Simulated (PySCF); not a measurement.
# CH4BF2OP: NMR shifts at several levels of theory

How much do the NMR shifts of CH4BF2OP (`FC(F)OBP`) depend on the level of theory, and what does each level cost?

Programs: PySCF 2.14.0, with density-fitted response routines of our own. Each step states its level of theory. These are calculated values for one molecule in the gas phase, unless marked as measured. Atoms count from 0, in the outputs and in this text.

## Step 1: Starting geometry

10 atoms, charge 0, multiplicity 1; geometry from: GFN2-xTB. The atoms were then displaced at random by about 0.01 Å, so the start is not that level's minimum.

Bonds of the start (Å): F0–C1 1.33, C1–F2 1.36, C1–O3 1.36, O3–B4 1.32, B4–P5 1.90, C1–H6 1.11, B4–H7 1.17, P5–H8 1.39, P5–H9 1.38.

## Step 2: Optimising the geometry at PBE0-D3(BJ)/def2-SVP

What the job is given:

```
{"job": {"xc": "PBE0", "basis": "def2-SVP", "d3": "d3bj", "grid": 1, "shake": 0.01, "kind": "geom"}, "charge": 0, "multiplicity": 1}
F     -2.515600    -0.571630     0.608460
C     -1.341490     0.036120     0.785820
F     -1.318780     1.066200    -0.102260
O     -0.334200    -0.864790     0.596690
B      0.692200    -0.852180    -0.236660
P      1.164730     0.569050    -1.410320
H     -1.309570     0.464880     1.808870
H      1.305980    -1.848550    -0.227300
H      1.175740     1.621410    -0.495550
H      2.531420     0.358560    -1.348790
```

Run with:

```bash
> OMP_NUM_THREADS=1 python probes_run.py task.json out
```

One launch serves the whole session: the jobs run in the order shown.

Output:

```text
step   0  E = -680.81832437  max force = 0.038321
step   1  E = -680.82247709  max force = 0.008823
step   2  E = -680.82270152  max force = 0.003300
step   3  E = -680.82269419  max force = 0.001810
step   4  E = -680.82274877  max force = 0.000628
step   5  E = -680.82276813  max force = 0.000317
step   6  E = -680.82277736  max force = 0.000378
optimisation converged
```

It took 29 s on 1 thread of Arm Neoverse V1, shared host; peak memory 0.45 GiB.

The steps of the relaxation:

| step | energy from step 0 (eV) | largest force component (eV/Å) |
| --- | --- | --- |
| 0 | 0.0000 | 1.9705 |
| 1 | -0.1130 | 0.4537 |
| 2 | -0.1191 | 0.1697 |
| 3 | -0.1189 | 0.0931 |
| 4 | -0.1204 | 0.0323 |
| 5 | -0.1209 | 0.0163 |
| 6 | -0.1212 | 0.0194 |

Close pairs (by a distance rule), those that changed most:

| bond | before (Å) | after (Å) | change (Å) |
| --- | --- | --- | --- |
| O3–B4 | 1.322 | 1.364 | +0.042 |
| P5–H9 | 1.384 | 1.423 | +0.039 |
| B4–H7 | 1.170 | 1.208 | +0.038 |
| P5–H8 | 1.394 | 1.420 | +0.026 |
| C1–F2 | 1.360 | 1.344 | -0.016 |
| B4–P5 | 1.903 | 1.911 | +0.008 |
| C1–H6 | 1.110 | 1.103 | -0.007 |
| C1–O3 | 1.365 | 1.360 | -0.005 |

The next job starts from the end point, and lists it.

| at the end point | value |
| --- | --- |
| point group (found at 0.08 Å tolerance) | C1 |
| rotational constants (GHz, main isotopes) | 6.119, 1.661, 1.414 |
| dipole moment (D) | 2.04 |

## Step 3: Nuclear shieldings: PBE0/pcSseg-2

What the job is given:

```
{"job": {"kind": "nmr", "xc": "PBE0", "basis": "pcSseg-2", "pop": false}, "charge": 0, "multiplicity": 1}
F     -2.534876    -0.518808     0.529501
C     -1.360270     0.033616     0.841422
F     -1.221630     1.139866     0.091182
O     -0.378845    -0.875932     0.598938
B      0.688175    -0.839302    -0.250406
P      1.189845     0.558103    -1.453712
H     -1.360180     0.320488     1.906003
H      1.306065    -1.876329    -0.298871
H      1.128321     1.702272    -0.614811
H      2.592609     0.335674    -1.366304
```

Level: GIAO PBE0/pcSseg-2 NMR shielding, non-relativistic, gas phase.

Output:

```text
coarse grid: 9536 points
cycle   1  E = -681.2147416537  dE =  7.927e-01  |g| = 8.753e-01  |ddm| = 2.112e+00
cycle   2  E = -681.0954243898  dE =  1.193e-01  |g| = 1.251e+00  |ddm| = 8.526e-01
cycle   3  E = -681.3370609476  dE = -2.416e-01  |g| = 6.048e-02  |ddm| = 5.102e-01
cycle   4  E = -681.3373540688  dE = -2.931e-04  |g| = 5.036e-02  |ddm| = 5.988e-02
cycle   5  E = -681.3378029907  dE = -4.489e-04  |g| = 8.808e-03  |ddm| = 2.565e-02
cycle   6  E = -681.3378142183  dE = -1.123e-05  |g| = 2.930e-03  |ddm| = 6.196e-03
cycle   7  E = -681.3378156213  dE = -1.403e-06  |g| = 2.966e-04  |ddm| = 1.849e-03
final grid: 90248 points
cycle   8  E = -681.3397656330  dE = -8.953e-05  |g| = 6.446e-03  |ddm| = 3.365e-02
cycle   9  E = -681.3397615867  dE =  4.046e-06  |g| = 8.315e-03  |ddm| = 7.265e-03
cycle  10  E = -681.3397734214  dE = -1.183e-05  |g| = 7.643e-04  |ddm| = 3.879e-03
cycle  11  E = -681.3397735120  dE = -9.057e-08  |g| = 3.739e-04  |ddm| = 7.212e-04
cycle  12  E = -681.3397735384  dE = -2.641e-08  |g| = 1.225e-04  |ddm| = 2.691e-04
cycle  13  E = -681.3397735407  dE = -2.256e-09  |g| = 2.478e-05  |ddm| = 6.120e-05
cycle  14  E = -681.3397735407  dE = -8.868e-11  |g| = 4.188e-06  |ddm| = 1.684e-05
converged SCF energy = -681.3397735407

GIAO shielding tensors (ppm)
atom      isotropic    diamagn.    paramagn.     s11        s22        s33       span
  0 F      260.165     466.133    -205.968    173.723    270.749    336.024    162.302
  1 C       59.963     237.048    -177.085     40.999     63.894     74.997     33.997
  2 F      270.740     475.127    -204.387    196.966    291.556    323.697    126.732
  3 O       76.525     393.086    -316.561    -63.309     55.787    237.097    300.406
  4 B       40.048     194.899    -154.850    -41.957     58.142    103.960    145.917
  5 P      515.540     967.134    -451.594    449.935    505.501    591.185    141.250
  6 H       24.558      27.836      -3.278     22.166     22.607     28.900      6.734
  7 H       24.986      29.112      -4.126     22.094     23.811     29.053      6.959
  8 H       28.280      30.409      -2.129     23.158     28.023     33.658     10.500
  9 H       28.707      29.254      -0.547     24.287     26.258     35.576     11.290
```

Wall time 35 s (1 thread of Arm Neoverse V1, shared host); peak memory 1.1 GiB.

The references, computed at this level on geometries of the same kind, shield at (ppm): ¹H TMS 31.25, ¹³C TMS 184.1, ¹⁹F CFCl3 175.8, ¹⁷O H2O 328.2, ³¹P H3PO4 296.6, ¹¹B BF3·OEt2 99.1. Their shielding less the atom's gives the shift. The references are single molecules in the gas phase, so shifts against H2O, NH3, PH3, H3PO4 or CFCl3 are not on the usual liquid scales and can be off by tens of ppm. Atoms listed in one row are averaged.

| atoms | environment | σ (ppm) | δ (ppm) |
| --- | --- | --- | --- |
| C1 | sp3 CH bonded to 2 F and O | 60.0 | 124.2 |
| H6 | hydrogen on an sp3 CH bonded to 2 F and O | 24.56 | 6.69 |
| H7 | hydrogen on a boron bonded to O, P | 24.99 | 6.26 |
| H8, H9 | hydrogen on a phosphorus bonded to B | 28.49 | 2.75 |
| F0, F2 | fluorine of a CF2 group | 265.5 | -89.6 |
| O3 | oxygen bonded to C, B | 76.5 | 251.6 |
| B4 | boron bonded to O, P, H | 40.0 | 59.0 |
| P5 | phosphorus bonded to B, 2 H | 515.5 | -219.0 |

## Step 4: NMR shieldings: mPW1PW91/pcSseg-2

Settings changed since step 3:

```diff
@@ -1,2 +1,2 @@
-{"job": {"kind": "nmr", "xc": "PBE0", "basis": "pcSseg-2", "pop": false}, "charge": 0, "multiplicity": 1}
+{"job": {"kind": "nmr", "xc": "mPW1PW91", "basis": "pcSseg-2", "pop": false}, "charge": 0, "multiplicity": 1}
 F     -2.534876    -0.518808     0.529501
```

Method: GIAO mPW1PW91/pcSseg-2 NMR shielding, non-relativistic, gas phase.

Output:

```text
coarse grid: 9536 points
cycle   1  E = -681.6226098655  dE =  7.948e-01  |g| = 8.993e-01  |ddm| = 2.108e+00
cycle   2  E = -681.4965401617  dE =  1.261e-01  |g| = 1.285e+00  |ddm| = 8.706e-01
cycle   3  E = -681.7508462132  dE = -2.543e-01  |g| = 6.139e-02  |ddm| = 5.228e-01
cycle   4  E = -681.7511462933  dE = -3.001e-04  |g| = 5.185e-02  |ddm| = 6.132e-02
cycle   5  E = -681.7516185998  dE = -4.723e-04  |g| = 8.801e-03  |ddm| = 2.602e-02
cycle   6  E = -681.7516300645  dE = -1.146e-05  |g| = 2.881e-03  |ddm| = 6.385e-03
cycle   7  E = -681.7516314168  dE = -1.352e-06  |g| = 3.069e-04  |ddm| = 1.834e-03
final grid: 90248 points
cycle   8  E = -681.7519397268  dE = -8.056e-05  |g| = 4.600e-03  |ddm| = 3.230e-02
cycle   9  E = -681.7519383707  dE =  1.356e-06  |g| = 5.506e-03  |ddm| = 5.657e-03
cycle  10  E = -681.7519438205  dE = -5.450e-06  |g| = 5.476e-04  |ddm| = 3.021e-03
cycle  11  E = -681.7519438598  dE = -3.931e-08  |g| = 2.290e-04  |ddm| = 4.583e-04
cycle  12  E = -681.7519438688  dE = -9.062e-09  |g| = 6.596e-05  |ddm| = 1.838e-04
cycle  13  E = -681.7519438697  dE = -8.527e-10  |g| = 2.240e-05  |ddm| = 5.360e-05
converged SCF energy = -681.7519438697

GIAO shielding tensors (ppm)
atom      isotropic    diamagn.    paramagn.     s11        s22        s33       span
  0 F      261.304     466.327    -205.023    174.790    271.926    337.195    162.406
  1 C       59.370     237.286    -177.916     40.501     63.298     74.313     33.812
  2 F      271.692     475.299    -203.607    197.763    292.232    325.082    127.320
  3 O       77.602     393.033    -315.431    -61.444     57.442    236.807    298.251
  4 B       40.170     195.141    -154.971    -41.414     58.279    103.644    145.058
  5 P      511.894     967.314    -455.419    447.337    502.519    585.827    138.491
  6 H       24.618      27.799      -3.182     22.238     22.673     28.942      6.704
  7 H       25.074      29.135      -4.061     22.214     23.903     29.103      6.889
  8 H       28.354      30.464      -2.110     23.236     28.129     33.699     10.463
  9 H       28.778      29.305      -0.527     24.368     26.353     35.614     11.246
```

It took 34 s on 1 thread of Arm Neoverse V1, shared host; peak memory 1.1 GiB.

In short: δ C1 124.2, F0 -89.3, O3 249.5, B4 58.9, H6 6.68, H7 6.22 ppm (means over like atoms).

## Step 5: Shielding tensors: WP04/pcSseg-2

Settings changed since step 4:

```diff
@@ -1,2 +1,2 @@
-{"job": {"kind": "nmr", "xc": "mPW1PW91", "basis": "pcSseg-2", "pop": false}, "charge": 0, "multiplicity": 1}
+{"job": {"kind": "nmr", "xc": "WP04", "basis": "pcSseg-2", "pop": false}, "charge": 0, "multiplicity": 1}
 F     -2.534876    -0.518808     0.529501
```

With the program's defaults for keys left out, this is: GIAO WP04/pcSseg-2 NMR shielding, non-relativistic, gas phase.

Output:

```text
coarse grid: 9536 points
cycle   1  E = -691.6155682649  dE =  7.929e-01  |g| = 1.343e+00  |ddm| = 2.084e+00
cycle   2  E = -691.1550056402  dE =  4.606e-01  |g| = 2.143e+00  |ddm| = 1.383e+00
cycle   3  E = -691.8709666265  dE = -7.160e-01  |g| = 1.678e-01  |ddm| = 9.397e-01
cycle   4  E = -691.8743686208  dE = -3.402e-03  |g| = 1.150e-01  |ddm| = 1.410e-01
cycle   5  E = -691.8764330032  dE = -2.064e-03  |g| = 2.307e-02  |ddm| = 5.311e-02
cycle   6  E = -691.8765264124  dE = -9.341e-05  |g| = 4.204e-03  |ddm| = 1.731e-02
cycle   7  E = -691.8765299758  dE = -3.563e-06  |g| = 1.071e-03  |ddm| = 3.919e-03
final grid: 90248 points
cycle   8  E = -691.8758828904  dE = -1.392e-04  |g| = 6.120e-03  |ddm| = 4.369e-02
cycle   9  E = -691.8758763780  dE =  6.512e-06  |g| = 9.016e-03  |ddm| = 6.862e-03
cycle  10  E = -691.8758891025  dE = -1.272e-05  |g| = 7.417e-04  |ddm| = 3.971e-03
cycle  11  E = -691.8758891536  dE = -5.114e-08  |g| = 5.055e-04  |ddm| = 6.899e-04
cycle  12  E = -691.8758891960  dE = -4.242e-08  |g| = 1.411e-04  |ddm| = 2.722e-04
cycle  13  E = -691.8758891993  dE = -3.233e-09  |g| = 3.741e-05  |ddm| = 8.709e-05
cycle  14  E = -691.8758891996  dE = -2.844e-10  |g| = 6.317e-06  |ddm| = 2.882e-05
converged SCF energy = -691.8758891996

GIAO shielding tensors (ppm)
atom      isotropic    diamagn.    paramagn.     s11        s22        s33       span
  0 F      262.730     469.604    -206.874    172.066    269.087    347.037    174.972
  1 C       45.118     237.343    -192.224     25.375     49.827     60.153     34.778
  2 F      273.594     477.308    -203.714    193.643    287.650    339.490    145.847
  3 O       86.011     392.516    -306.505    -33.785     71.293    220.524    254.309
  4 B       33.875     194.421    -160.546    -47.755     54.385     94.995    142.749
  5 P      467.774     969.723    -501.949    417.332    462.419    523.572    106.240
  6 H       24.955      27.925      -2.971     22.736     23.102     29.026      6.291
  7 H       26.038      29.847      -3.809     23.445     24.980     29.690      6.245
  8 H       29.074      31.175      -2.102     24.125     29.167     33.929      9.803
  9 H       29.428      29.705      -0.276     25.206     27.336     35.743     10.537
```

Run time: 35 s. Hardware: 1 thread of Arm Neoverse V1, shared host; peak memory 1.1 GiB.

This run: δ C1 127.0, F0 -90.8, O3 228.0, B4 60.3, H6 6.66, H7 5.57 ppm (means over like atoms).

## Step 6: Shielding tensors: B97-2/pcSseg-2

Settings changed since step 5:

```diff
@@ -1,2 +1,2 @@
-{"job": {"kind": "nmr", "xc": "WP04", "basis": "pcSseg-2", "pop": false}, "charge": 0, "multiplicity": 1}
+{"job": {"kind": "nmr", "xc": "B97-2", "basis": "pcSseg-2", "pop": false}, "charge": 0, "multiplicity": 1}
 F     -2.534876    -0.518808     0.529501
```

Level: GIAO B97-2/pcSseg-2 NMR shielding, non-relativistic, gas phase.

Output:

```text
coarse grid: 9536 points
cycle   1  E = -681.5950769163  dE =  7.836e-01  |g| = 9.235e-01  |ddm| = 2.111e+00
cycle   2  E = -681.4456337209  dE =  1.494e-01  |g| = 1.352e+00  |ddm| = 9.121e-01
cycle   3  E = -681.7295790005  dE = -2.839e-01  |g| = 6.429e-02  |ddm| = 5.572e-01
cycle   4  E = -681.7299146310  dE = -3.356e-04  |g| = 5.535e-02  |ddm| = 6.685e-02
cycle   5  E = -681.7304566292  dE = -5.420e-04  |g| = 9.130e-03  |ddm| = 2.774e-02
cycle   6  E = -681.7304698519  dE = -1.322e-05  |g| = 2.820e-03  |ddm| = 7.073e-03
cycle   7  E = -681.7304711759  dE = -1.324e-06  |g| = 3.875e-04  |ddm| = 1.915e-03
final grid: 90248 points
cycle   8  E = -681.7296132847  dE = -1.014e-04  |g| = 8.023e-03  |ddm| = 3.815e-02
cycle   9  E = -681.7296056649  dE =  7.620e-06  |g| = 1.063e-02  |ddm| = 7.801e-03
cycle  10  E = -681.7296221724  dE = -1.651e-05  |g| = 1.123e-03  |ddm| = 4.530e-03
cycle  11  E = -681.7296223611  dE = -1.887e-07  |g| = 5.311e-04  |ddm| = 9.143e-04
cycle  12  E = -681.7296224176  dE = -5.653e-08  |g| = 9.155e-05  |ddm| = 3.452e-04
cycle  13  E = -681.7296224189  dE = -1.319e-09  |g| = 3.406e-05  |ddm| = 5.773e-05
cycle  14  E = -681.7296224191  dE = -1.880e-10  |g| = 4.529e-06  |ddm| = 1.945e-05
converged SCF energy = -681.7296224191

GIAO shielding tensors (ppm)
atom      isotropic    diamagn.    paramagn.     s11        s22        s33       span
  0 F      262.565     466.630    -204.066    177.445    271.846    338.403    160.958
  1 C       60.613     237.653    -177.041     41.668     64.683     75.487     33.820
  2 F      272.921     475.650    -202.729    199.862    291.922    326.980    127.118
  3 O       83.735     393.698    -309.963    -49.271     63.918    236.558    285.829
  4 B       43.579     195.235    -151.656    -34.252     61.257    103.732    137.983
  5 P      516.201     967.565    -451.364    453.466    508.901    586.236    132.770
  6 H       24.679      27.854      -3.175     22.309     22.724     29.005      6.697
  7 H       25.233      29.256      -4.023     22.455     24.037     29.207      6.752
  8 H       28.457      30.686      -2.230     23.352     28.263     33.755     10.403
  9 H       28.887      29.394      -0.508     24.483     26.489     35.689     11.206
```

Wall time 35 s (1 thread of Arm Neoverse V1, shared host); peak memory 1.1 GiB.

This run: δ C1 122.8, F0 -90.3, O3 242.5, B4 56.5, H6 6.68, H7 6.13 ppm (means over like atoms).

## Step 7: Nuclear shieldings: BHandHLYP/pcSseg-2

Settings changed since step 6:

```diff
@@ -1,2 +1,2 @@
-{"job": {"kind": "nmr", "xc": "B97-2", "basis": "pcSseg-2", "pop": false}, "charge": 0, "multiplicity": 1}
+{"job": {"kind": "nmr", "xc": "BHandHLYP", "basis": "pcSseg-2", "pop": false}, "charge": 0, "multiplicity": 1}
 F     -2.534876    -0.518808     0.529501
```

Method: GIAO BHandHLYP/pcSseg-2 NMR shielding, non-relativistic, gas phase.

Output:

```text
coarse grid: 9536 points
cycle   1  E = -681.5329928000  dE =  8.595e-01  |g| = 8.999e-01  |ddm| = 2.072e+00
cycle   2  E = -681.5293874349  dE =  3.605e-03  |g| = 9.751e-01  |ddm| = 7.313e-01
cycle   3  E = -681.6717200068  dE = -1.423e-01  |g| = 4.575e-02  |ddm| = 3.750e-01
cycle   4  E = -681.6721246544  dE = -4.046e-04  |g| = 2.536e-02  |ddm| = 4.851e-02
cycle   5  E = -681.6722505174  dE = -1.259e-04  |g| = 7.554e-03  |ddm| = 1.818e-02
cycle   6  E = -681.6722599277  dE = -9.410e-06  |g| = 2.540e-03  |ddm| = 4.529e-03
final grid: 90248 points
cycle   7  E = -681.6714637083  dE = -3.228e-05  |g| = 2.117e-03  |ddm| = 1.991e-02
cycle   8  E = -681.6714639412  dE = -2.329e-07  |g| = 1.734e-03  |ddm| = 2.146e-03
cycle   9  E = -681.6714644195  dE = -4.782e-07  |g| = 3.648e-04  |ddm| = 8.567e-04
cycle  10  E = -681.6714644385  dE = -1.901e-08  |g| = 1.350e-04  |ddm| = 2.043e-04
cycle  11  E = -681.6714644420  dE = -3.474e-09  |g| = 2.382e-05  |ddm| = 7.806e-05
cycle  12  E = -681.6714644421  dE = -1.105e-10  |g| = 9.981e-06  |ddm| = 1.823e-05
converged SCF energy = -681.6714644421

GIAO shielding tensors (ppm)
atom      isotropic    diamagn.    paramagn.     s11        s22        s33       span
  0 F      273.134     466.663    -193.529    184.589    282.774    352.040    167.451
  1 C       65.089     233.991    -168.902     49.354     68.150     77.765     28.411
  2 F      284.382     475.008    -190.626    208.103    304.462    340.582    132.479
  3 O       94.180     393.527    -299.348    -36.882     75.392    244.028    280.910
  4 B       42.668     193.052    -150.384    -38.387     61.677    104.713    143.100
  5 P      510.210     966.161    -455.951    449.474    503.297    577.860    128.386
  6 H       24.976      27.831      -2.855     22.536     22.901     29.490      6.953
  7 H       25.453      29.284      -3.831     22.833     24.198     29.328      6.496
  8 H       28.656      30.490      -1.834     23.492     28.528     33.948     10.456
  9 H       29.048      29.453      -0.405     24.622     26.602     35.918     11.296
```

It took 34 s on 1 thread of Arm Neoverse V1, shared host; peak memory 1.2 GiB.

Key values: δ C1 119.2, F0 -76.7, O3 232.4, B4 60.9, H6 6.47, H7 6.00 ppm (means over like atoms).

## Step 8: Nuclear shieldings: CAM-B3LYP/pcSseg-2

Settings changed since step 7:

```diff
@@ -1,2 +1,2 @@
-{"job": {"kind": "nmr", "xc": "BHandHLYP", "basis": "pcSseg-2", "pop": false}, "charge": 0, "multiplicity": 1}
+{"job": {"kind": "nmr", "xc": "CAM-B3LYP", "basis": "pcSseg-2", "pop": false}, "charge": 0, "multiplicity": 1}
 F     -2.534876    -0.518808     0.529501
```

Method: GIAO CAM-B3LYP/pcSseg-2 NMR shielding, non-relativistic, gas phase.

Output:

```text
coarse grid: 9536 points
cycle   1  E = -681.5742911012  dE =  8.580e-01  |g| = 9.674e-01  |ddm| = 2.073e+00
cycle   2  E = -681.5196909350  dE =  5.460e-02  |g| = 1.199e+00  |ddm| = 8.370e-01
cycle   3  E = -681.7307847994  dE = -2.111e-01  |g| = 5.123e-02  |ddm| = 4.463e-01
cycle   4  E = -681.7312240353  dE = -4.392e-04  |g| = 3.009e-02  |ddm| = 5.133e-02
cycle   5  E = -681.7313866891  dE = -1.627e-04  |g| = 1.042e-02  |ddm| = 2.042e-02
cycle   6  E = -681.7314035526  dE = -1.686e-05  |g| = 3.446e-03  |ddm| = 6.086e-03
cycle   7  E = -681.7314056574  dE = -2.105e-06  |g| = 4.380e-04  |ddm| = 2.377e-03
final grid: 90248 points
cycle   8  E = -681.7298764807  dE = -5.628e-05  |g| = 3.956e-03  |ddm| = 2.360e-02
cycle   9  E = -681.7298755329  dE =  9.478e-07  |g| = 4.741e-03  |ddm| = 3.333e-03
cycle  10  E = -681.7298786193  dE = -3.086e-06  |g| = 3.693e-04  |ddm| = 1.693e-03
cycle  11  E = -681.7298786345  dE = -1.523e-08  |g| = 2.230e-04  |ddm| = 2.885e-04
cycle  12  E = -681.7298786425  dE = -7.987e-09  |g| = 4.370e-05  |ddm| = 1.171e-04
cycle  13  E = -681.7298786428  dE = -2.849e-10  |g| = 9.656e-06  |ddm| = 2.559e-05
converged SCF energy = -681.7298786428

GIAO shielding tensors (ppm)
atom      isotropic    diamagn.    paramagn.     s11        s22        s33       span
  0 F      260.413     466.659    -206.246    171.695    271.511    338.034    166.340
  1 C       57.030     234.224    -177.194     38.250     60.667     72.173     33.923
  2 F      271.420     475.392    -203.972    195.377    293.071    325.812    130.435
  3 O       78.079     392.563    -314.484    -57.307     55.399    236.145    293.453
  4 B       36.067     192.914    -156.848    -49.723     55.308    102.615    152.338
  5 P      499.651     966.524    -466.874    434.690    489.959    574.302    139.612
  6 H       24.616      28.019      -3.403     22.249     22.671     28.927      6.678
  7 H       25.186      29.307      -4.121     22.392     24.010     29.155      6.763
  8 H       28.460      30.226      -1.766     23.362     28.332     33.686     10.324
  9 H       28.874      29.341      -0.467     24.499     26.487     35.636     11.137
```

It took 48 s on 1 thread of Arm Neoverse V1, shared host; peak memory 1.2 GiB.

This run: δ C1 125.5, F0 -79.9, O3 251.7, B4 61.8, H6 6.72, H7 6.15 ppm (means over like atoms).

(Continued in part 2 of 2.)
